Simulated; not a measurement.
# Ti3Pd: one candidate structure, part 3 of 3

Aim: relax Ti3Pd from this start, TiAl3 (D0_22) type (I4/mmm, No. 139), and see where it ends.

DFT PBE, scalar-relativistic, plane waves, PAW. The steps go on from the part before.

### Step 4. Variant: mp_grid.grid [13, 13, 13]

File input.yaml:

```yaml
crystal:
  lattice:
    - [-1.9162085135, 1.9162085135, 4.4745894346]
    - [1.9162085135, -1.9162085135, 4.4745894346]
    - [1.9162085135, 1.9162085135, -4.4745894346]
  atoms:
    - { symbol: Ti, position: [0.5, 0.5, 0.0] }
    - { symbol: Ti, position: [0.25, 0.75, 0.5] }
    - { symbol: Ti, position: [0.75, 0.25, 0.5] }
    - { symbol: Pd, position: [0.0, 0.0, 0.0] }
basis:
  ecutwfc: 420
kpoints:
  mp_grid: { grid: [13, 13, 13] }
hamiltonian:
  xc: pbe
scf:
  occupations: { method: gaussian, width: 0.1 }
output:
  forces: true
  eigenvalues: true
  stress: true
```

Run with:

```bash
> dft run input.yaml --threads 1 --pin off --max-ram 2560MiB --backend cpu --events-out ev --progress --plain --runs-dir out
```

Log (excerpt; [...] marks lines left out):

```text
Warning: RAYON_NUM_THREADS=1 ignored (pool sized by the plan → 1); use --threads N
[...]
Pseudopotentials: kind: paw
Pseudopotential: Ti, paw, valence charge 12, recommended cutoff 420 eV (normal), Ti.paw
Pseudopotential: Pd, paw, valence charge 18, recommended cutoff 420 eV (normal), Pd.paw
Functional definition: PBE
[...]
Crystal: 4 atoms, lattice volume = 65.720 Å³
[...]
--- Forces (eV/Å), atoms counted from 1 ---
  atom   1  Ti     0.00000000    -0.00000000    -0.00000000
  atom   2  Ti    -0.00000000    -0.00000000    -0.00000000
  atom   3  Ti     0.00000000    -0.00000000     0.00000000
  atom   4  Pd    -0.00000000     0.00000000     0.00000000
[...]
--- Stress (GPa, compression-positive) ---
        0.007046       0.000000       0.000000
        0.000000       0.007046      -0.000000
        0.000000       0.000000      -0.032463
  P = ⅓ Tr σ = -0.0061 GPa (-0.061 kbar)
--- Band table (eV; the first three rows and the last of 196) ---
[...]
```

It took 9.6 s on 1 thread of Intel Xeon 6975P-C (Granite Rapids), shared host; peak memory 0.61 GiB.

| run | ending | energy change | pressure (GPa) | gap (eV) | force (eV/Å) | cycles | time |
| --- | --- | --- | --- | --- | --- | --- | --- |
| step 3 | converged | 0 | 0.0 | 0.00 | 0.00 | - | 1.9 min |
| variant | converged | -0.1 meV/atom | 0.0 | 0.00 | 0.00 | 7 | 9.6 s |

Changing the k-point mesh leaves the energy as it was (-0.1 meV/atom).

### Step 5. Results

What follows sums up all 3 parts. Changes of volume or cell count from the first structure of part 1.

Formation energies count from the elements, computed with the same settings in runs not shown here.

| quantity | value |
| --- | --- |
| cell (conventional) | a = 3.832 Å, b = 3.832 Å, c = 8.949 Å, α = 90.00°, β = 90.00°, γ = 90.00° |
| space group | I4/mmm (No. 139) |
| volume | 16.43 Å³/atom |
| gap on the mesh | none (metal) |
| formation energy from the elements | -0.230 eV/atom |

In words: The space group stayed I4/mmm, and from the first guess the volume went from 16.22 to 16.43 Å³/atom. With -0.23 eV/atom it lies under the elements, which doesn't yet make it stable against other compounds of them.
